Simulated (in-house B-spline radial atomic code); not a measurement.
# Eu⁺ in a hard spherical wall, part 2 of 2

What does confinement do to Eu⁺? The free system is solved first, then the same system inside hard walls. More than one configuration is followed.

Calculated with an in-house B-spline radial atomic code; non-relativistic r2SCAN, spin-polarised. What does confinement do to Eu⁺? The free system is solved first, then the same system inside hard walls. More than one configuration is followed. Earlier steps stand in the parts before.

## 7. Wall at 3.25 bohr, configuration [Kr] 4d9 4f7 5s2 5p6 5f1 6s1

Settings of the run:

```ini
Z = 63
electrons = 62.0
configuration = [Kr] 4d9 4f7 5s2 5p6 5f1 6s1
hamiltonian = nr
method = r2scan
spin_polarised = True
wall_radius = 3.25
```

Result record:

```text
{
  "status": "converged",
  "iterations": 9,
  "energy [hartree]": {"total": -10419.0618789, "kinetic": 10425.9826024, "nuclear": -24726.1906999, "coulomb": 4114.94773499, "xc": -233.8015164},
  "orbitals [hartree, bohr; first row names the columns]": [
    ["name", "occ", "eps", "<r>"],
    ["1s up", 1.0, -1676.4688, 0.024087],
    ["1s down", 1.0, -1676.4664, 0.024087],
    ["2s up", 1.0, -266.78405, 0.10259],
    ["2s down", 1.0, -266.75029, 0.10259],
    ["2p up", 3.0, -253.43841, 0.087077],
    ["2p down", 3.0, -253.4132, 0.087071],
    ["3s up", 1.0, -58.866168, 0.26517],
    ["3s down", 1.0, -58.706271, 0.26477],
    ["3p up", 3.0, -52.948529, 0.25512],
    ["3p down", 3.0, -52.797304, 0.25469],
    ["3d up", 5.0, -41.959281, 0.22701],
    ["3d down", 5.0, -41.833539, 0.22657],
    ["4s up", 1.0, -11.85033, 0.59871],
    ["4s down", 1.0, -11.475763, 0.59923],
    ["4p up", 3.0, -9.5303023, 0.61359],
    ["4p down", 3.0, -9.1541805, 0.61443],
    ["4d up", 5.0, -5.417031, 0.65099],
    ["4d down", 4.0, -5.041168, 0.65378],
    ["4f up", 7.0, -0.4525569, 0.83075],
    ["5s up", 1.0, -1.5711979, 1.4264],
    ["5s down", 1.0, -1.4367663, 1.4568],
    ["5p up", 3.0, -0.92542587, 1.5512],
    ["5p down", 3.0, -0.80652338, 1.5726],
    ["5f up", 1.0, 1.2620755, 1.9697],
    ["6s up", 1.0, 0.84129012, 2.0243]
  ],
  "sum_r [bohr^k]": {"-1": 392.4792, "1": 37.9191, "2": 44.89347},
  "energy_minus_base [hartree]": 7.74189164
}
```

It took 0.17 s on 1 thread, shared host.

## 8. Wall at 1.36 bohr, configuration [Kr] 4d9 4f7 5s2 5p6 5f1 6s1

Changes to the settings of step 7:

```diff
@@ -6,2 +6,2 @@
 spin_polarised = True
-wall_radius = 3.25
+wall_radius = 1.36
```

Result record:

```text
{
  "status": "converged",
  "iterations": 8,
  "energy [hartree]": {"total": -10321.0330935, "kinetic": 10723.3345508, "nuclear": -25287.7093057, "coulomb": 4489.45455267, "xc": -246.112891364},
  "orbitals [hartree, bohr; first row names the columns]": [
    ["name", "occ", "eps", "<r>"],
    ["1s up", 1.0, -1667.8423, 0.024089],
    ["1s down", 1.0, -1667.8228, 0.024089],
    ["2s up", 1.0, -258.72142, 0.10265],
    ["2s down", 1.0, -258.68066, 0.10265],
    ["2p up", 3.0, -245.30534, 0.087139],
    ["2p down", 3.0, -245.27066, 0.087134],
    ["3s up", 1.0, -51.548796, 0.26664],
    ["3s down", 1.0, -51.333221, 0.26615],
    ["3p up", 3.0, -45.590186, 0.25677],
    ["3p down", 3.0, -45.38565, 0.25624],
    ["3d up", 5.0, -34.485209, 0.22891],
    ["3d down", 5.0, -34.317263, 0.22833],
    ["4s up", 1.0, -6.2641677, 0.61563],
    ["4s down", 1.0, -5.8008015, 0.61629],
    ["4p up", 3.0, -3.9821068, 0.6295],
    ["4p down", 3.0, -3.5202743, 0.63062],
    ["4d up", 5.0, 0.11389787, 0.65488],
    ["4d down", 4.0, 0.56920807, 0.65701],
    ["4f up", 7.0, 5.3463629, 0.68417],
    ["5s up", 1.0, 7.3848325, 0.8451],
    ["5s down", 1.0, 7.6482891, 0.84694],
    ["5p up", 3.0, 8.790452, 0.83482],
    ["5p down", 3.0, 9.0589413, 0.83594],
    ["5f up", 1.0, 14.208581, 0.75269],
    ["6s up", 1.0, 26.665967, 0.79971]
  ],
  "sum_r [bohr^k]": {"-1": 401.3922, "1": 29.09498, "2": 20.64843},
  "energy_minus_base [hartree]": 105.770677
}
```

Wall time 0.15 s (1 thread, shared host).

## 9. Wall at 6.6 bohr, configuration [Kr] 4d10 4f7 5s2 5p5 5d1 6s1

Settings of the run:

```ini
Z = 63
electrons = 62.0
configuration = [Kr] 4d10 4f7 5s2 5p5 5d1 6s1
hamiltonian = nr
method = r2scan
spin_polarised = True
wall_radius = 6.6
```

Result record:

```text
{
  "status": "converged",
  "iterations": 9,
  "energy [hartree]": {"total": -10426.0492522, "kinetic": 10423.1055497, "nuclear": -24723.9899308, "coulomb": 4108.51853284, "xc": -233.683404002},
  "orbitals [hartree, bohr; first row names the columns]": [
    ["name", "occ", "eps", "<r>"],
    ["1s up", 1.0, -1676.4822, 0.024087],
    ["1s down", 1.0, -1676.4783, 0.024087],
    ["2s up", 1.0, -266.77537, 0.1026],
    ["2s down", 1.0, -266.7726, 0.1026],
    ["2p up", 3.0, -253.42724, 0.087081],
    ["2p down", 3.0, -253.42299, 0.087079],
    ["3s up", 1.0, -58.928325, 0.26519],
    ["3s down", 1.0, -58.788963, 0.26485],
    ["3p up", 3.0, -53.007855, 0.25515],
    ["3p down", 3.0, -52.878368, 0.25478],
    ["3d up", 5.0, -42.005111, 0.22709],
    ["3d down", 5.0, -41.908702, 0.22668],
    ["4s up", 1.0, -11.934536, 0.60025],
    ["4s down", 1.0, -11.648652, 0.60039],
    ["4p up", 3.0, -9.6186553, 0.61565],
    ["4p down", 3.0, -9.3298785, 0.61581],
    ["4d up", 5.0, -5.5151733, 0.65514],
    ["4d down", 5.0, -5.2214686, 0.65583],
    ["4f up", 7.0, -0.59586336, 0.88079],
    ["5s up", 1.0, -1.8248872, 1.4556],
    ["5s down", 1.0, -1.6428627, 1.4958],
    ["5p up", 3.0, -1.1982658, 1.6349],
    ["5p down", 2.0, -1.0402853, 1.6814],
    ["5d up", 1.0, -0.3318911, 2.4359],
    ["6s up", 1.0, -0.30464161, 3.5044]
  ],
  "sum_r [bohr^k]": {"-1": 392.4443, "1": 39.87915, "2": 57.44227},
  "energy_minus_base [hartree]": 0.754518351
}
```

Run time: 0.18 s. Hardware: 1 thread, shared host.

## 10. Wall at 3.25 bohr, configuration [Kr] 4d10 4f7 5s2 5p5 5d1 6s1

Changes to the settings of step 9:

```diff
@@ -6,2 +6,2 @@
 spin_polarised = True
-wall_radius = 6.6
+wall_radius = 3.25
```

Result record:

```text
{
  "status": "converged",
  "iterations": 9,
  "energy [hartree]": {"total": -10424.4238188, "kinetic": 10429.862592, "nuclear": -24753.3362719, "coulomb": 4133.40516675, "xc": -234.355305673},
  "orbitals [hartree, bohr; first row names the columns]": [
    ["name", "occ", "eps", "<r>"],
    ["1s up", 1.0, -1676.0279, 0.024087],
    ["1s down", 1.0, -1676.0222, 0.024087],
    ["2s up", 1.0, -266.33621, 0.1026],
    ["2s down", 1.0, -266.33091, 0.1026],
    ["2p up", 3.0, -252.98562, 0.087083],
    ["2p down", 3.0, -252.97908, 0.087081],
    ["3s up", 1.0, -58.504259, 0.2652],
    ["3s down", 1.0, -58.365935, 0.26487],
    ["3p up", 3.0, -52.583337, 0.25516],
    ["3p down", 3.0, -52.454344, 0.2548],
    ["3d up", 5.0, -41.579228, 0.22711],
    ["3d down", 5.0, -41.482055, 0.22671],
    ["4s up", 1.0, -11.524312, 0.60053],
    ["4s down", 1.0, -11.236277, 0.60058],
    ["4p up", 3.0, -9.2092061, 0.6161],
    ["4p down", 3.0, -8.9179512, 0.6161],
    ["4d up", 5.0, -5.1086056, 0.65642],
    ["4d down", 5.0, -4.8113986, 0.65674],
    ["4f up", 7.0, -0.2077355, 0.88146],
    ["5s up", 1.0, -1.4978024, 1.4505],
    ["5s down", 1.0, -1.2991327, 1.4779],
    ["5p up", 3.0, -0.8672864, 1.575],
    ["5p down", 2.0, -0.68482138, 1.5966],
    ["5d up", 1.0, 0.13145725, 1.8104],
    ["6s up", 1.0, 0.90758149, 2.0151]
  ],
  "sum_r [bohr^k]": {"-1": 392.9101, "1": 37.41106, "2": 43.36632},
  "energy_minus_base [hartree]": 2.37995174
}
```

It took 0.17 s on 1 thread, shared host.

## 11. Wall at 1.36 bohr, configuration [Kr] 4d10 4f7 5s2 5p5 5d1 6s1

Changes to the settings of step 10:

```diff
@@ -6,2 +6,2 @@
 spin_polarised = True
-wall_radius = 3.25
+wall_radius = 1.36
```

Result record:

```text
{
  "status": "converged",
  "iterations": 8,
  "energy [hartree]": {"total": -10332.4431621, "kinetic": 10713.9050333, "nuclear": -25295.8094282, "coulomb": 4495.91001587, "xc": -246.448783043},
  "orbitals [hartree, bohr; first row names the columns]": [
    ["name", "occ", "eps", "<r>"],
    ["1s up", 1.0, -1667.6989, 0.024089],
    ["1s down", 1.0, -1667.6577, 0.024089],
    ["2s up", 1.0, -258.55332, 0.10267],
    ["2s down", 1.0, -258.50411, 0.10266],
    ["2p up", 3.0, -245.12795, 0.087149],
    ["2p down", 3.0, -245.07483, 0.087146],
    ["3s up", 1.0, -51.451035, 0.26663],
    ["3s down", 1.0, -51.266484, 0.26616],
    ["3p up", 3.0, -45.494882, 0.25675],
    ["3p down", 3.0, -45.313153, 0.25627],
    ["3d up", 5.0, -34.385759, 0.22894],
    ["3d down", 5.0, -34.228912, 0.22843],
    ["4s up", 1.0, -6.146934, 0.61629],
    ["4s down", 1.0, -5.749565, 0.61719],
    ["4p up", 3.0, -3.8679265, 0.63036],
    ["4p down", 3.0, -3.46672, 0.63141],
    ["4d up", 5.0, 0.2230254, 0.65624],
    ["4d down", 5.0, 0.62971881, 0.65754],
    ["4f up", 7.0, 5.4439632, 0.68597],
    ["5s up", 1.0, 7.4212976, 0.84516],
    ["5s down", 1.0, 7.7812351, 0.84613],
    ["5p up", 3.0, 8.828961, 0.83466],
    ["5p down", 2.0, 9.1942453, 0.83527],
    ["5d up", 1.0, 11.374167, 0.80628],
    ["6s up", 1.0, 26.746135, 0.79939]
  ],
  "sum_r [bohr^k]": {"-1": 401.5208, "1": 28.99598, "2": 20.45556},
  "energy_minus_base [hartree]": 94.3606085
}
```

It took 0.15 s on 1 thread, shared host.

## 12. Results

What follows sums up all 2 parts.

| configuration | radius (bohr) | energy above the free system (eV) | highest level (eV) |
| --- | --- | --- | --- |
| [Xe] 4f7 6s1 | 6.6 | 0.736 | -7.526 (6s up) |
| [Xe] 4f7 6s1 | 3.25 | 41.586 | 25.526 (6s up) |
| [Xe] 4f7 6s1 | 1.36 | 2506.11 | 727.76 (6s up) |
| [Kr] 4d9 4f7 5s2 5p6 5f1 6s1 | 6.6 | 149.54 | 2.629 (5f up) |
| [Kr] 4d9 4f7 5s2 5p6 5f1 6s1 | 3.25 | 210.67 | 34.343 (5f up) |
| [Kr] 4d9 4f7 5s2 5p6 5f1 6s1 | 1.36 | 2878.17 | 725.62 (6s up) |
| [Kr] 4d10 4f7 5s2 5p5 5d1 6s1 | 6.6 | 20.531 | -8.290 (6s up) |
| [Kr] 4d10 4f7 5s2 5p5 5d1 6s1 | 3.25 | 64.762 | 24.697 (6s up) |
| [Kr] 4d10 4f7 5s2 5p5 5d1 6s1 | 1.36 | 2567.68 | 727.80 (6s up) |

For [Xe] 4f7 6s1 the energy above the free reference is 0.736 eV at 6.6 bohr and 2506.11 eV at 1.36 bohr. Its highest level passes zero between 6.6 and 3.25 bohr; in smaller spheres the level is positive, pushed up by confinement, and the wall keeps the electron in. Of [Xe] 4f7 6s1 and [Kr] 4d9 4f7 5s2 5p6 5f1 6s1, the first stays lower at every radius that both share. At 1.36 bohr the lowest of all 3 is [Xe] 4f7 6s1. A hard wall is a crude model of an atom's surroundings.
